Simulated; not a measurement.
**BHLYP/def2-TZVP run of S2O (Disulfur monoxide)**

What is the electronic atomisation energy of S2O (Disulfur monoxide) at BHLYP/def2-TZVP? 

The calculation is run with an electronic-structure code.

32 further runs of the same task are left out: 32 set aside as unsound or not needed.

### Step 1. The molecule

S2O: 3 atoms, total charge 0, spin state singlet. SMILES: `O=S=S`. The coordinates come from a PBE0-D4/def2-TZVP relaxation.

Bond lengths: O1–S2 1.453 Å, S2–S3 1.880 Å. Angles: O1–S2–S3 117.8°.

### Step 2. The energy at BHLYP/def2-TZVP

Contents of in.yaml:

```yaml
crystal:
  periodic: [false, false, false]
  atoms:
    - {symbol: O, position_ang: [0.451630, 1.204020, 0.493170]}
    - {symbol: S, position_ang: [0.529120, -0.205510, 0.148940]}
    - {symbol: S, position_ang: [-0.980740, -0.998510, -0.642110]}
basis:
  gaussian: {orbitals: def2-TZVP}
hamiltonian: {xc: {name: BHLYP}}
accuracy: high
output: {orbitals: {seedname: orbitals}}
```

Run with:

```
$ dft run in.yaml --threads 1 --pin off --max-ram 3480MiB --events-out events.jsonl --progress --plain --runs-dir runs
```

What it wrote:

```text
Warning: RAYON_NUM_THREADS=1 ignored (pool sized by the plan → 1); use --threads N
Functional definition: BHLYP
  name "BHLYP"
  parameter a = 0.5
  exchange = (1 - a)*b88_x + a*exact_x
  correlation = lyp_c
1611 factors; integrals over basis functions are off by at most 3.8e-9 eV
mean field evaluation 1: about -23712.7457 eV, gradient 4.8e1 eV
mean field evaluation 2: about -23700.1134 eV, gradient 9.4e1 eV
mean field evaluation 4: about -23716.5598 eV, gradient 6.7e0 eV
mean field evaluation 8: about -23717.1707 eV, gradient 7.4e-1 eV
mean field evaluation 16: about -23717.1720 eV, gradient 3.6e-4 eV
mean field -23717.17199936 eV, -871.5899948999 hartree, gradient 7.7e-8 eV, S^2 0.000000; 0 other end points of the search recorded, 0 dependent functions left out
reference -23717.17201928 eV, -871.5899956320 hartree; 20, 20 occupied and 85, 85 virtual orbitals, 1611 factors
Total energy: -23717.17201928 eV, -871.5899956320 hartree
```

Wall time 5.7 s (1 thread of Arm Neoverse V2, shared host); peak memory 0.27 GiB.

### Step 3. The O atom, same level

Contents of job.yaml:

```yaml
crystal:
  periodic: [false, false, false]
  atoms:
    - {symbol: O, position_ang: [0.000000, 0.000000, 0.000000]}
basis:
  gaussian:
    orbitals: def2-TZVP
magnetization:
  spin_polarized: true
  initial_magnetization: 2
hamiltonian:
  xc: {name: BHLYP}
accuracy: high
```

Run with:

```
$ dft run job.yaml --threads 1 --pin off --max-ram 3480MiB --events-out events.jsonl --progress --plain --runs-dir runs
```

What it wrote:

```text
Warning: RAYON_NUM_THREADS=1 ignored (pool sized by the plan → 1); use --threads N
[... 5 set-up lines as earlier in the session ...]
306 factors; integrals over basis functions are off by at most 3.5e-9 eV
mean field evaluation 1: about -2042.8318 eV, gradient 6.5e0 eV
mean field evaluation 2: about -2042.9427 eV, gradient 1.3e0 eV
mean field evaluation 4: about -2042.9519 eV, gradient 1.2e-1 eV
mean field evaluation 8: about -2042.9525 eV, gradient 1.4e-3 eV
mean field evaluation 16: about -2042.9525 eV, gradient 7.0e-8 eV
mean field -2042.95253179 eV, -75.0771207802 hartree, gradient 7.0e-8 eV, S^2 2.004422; 0 other end points of the search recorded, 0 dependent functions left out
reference -2042.95254437 eV, -75.0771212427 hartree; 5, 3 occupied and 26, 28 virtual orbitals, 306 factors
Total energy: -2042.95254437 eV, -75.0771212427 hartree
```

Wall time 0.42 s (1 thread of Arm Neoverse V2, shared host).

### Step 4. The S atom

Contents of job.yaml:

```yaml
crystal:
  periodic: [false, false, false]
  atoms:
    - {symbol: S, position_ang: [0.000000, 0.000000, 0.000000]}
basis:
  gaussian:
    orbitals: def2-TZVP
hamiltonian:
  xc: {name: BHLYP}
magnetization:
  spin_polarized: true
  initial_magnetization: 2
accuracy: high
```

Run the same way, it converges to -398.12097 Eh (log not shown).

### Step 5. Outcome

At BHLYP/def2-TZVP:

| quantity | value |
| --- | --- |
| molecule: total energy | -871.59000 Eh |
| molecule: HOMO energy | -9.25 eV |
| molecule: LUMO energy | -3.02 eV |
| molecule: HOMO–LUMO gap | 6.23 eV |
| O atom: total energy | -75.07712 Eh |
| O atom: ⟨S²⟩ | 2.004 |
| S atom: total energy | -398.12097 Eh |
| S atom: ⟨S²⟩ | 2.005 |
| electronic atomisation energy | 7.372 eV |

In words: Taking the molecule apart into free atoms costs 7.37 eV (170 kcal/mol), before zero-point energy and without spin-orbit coupling.
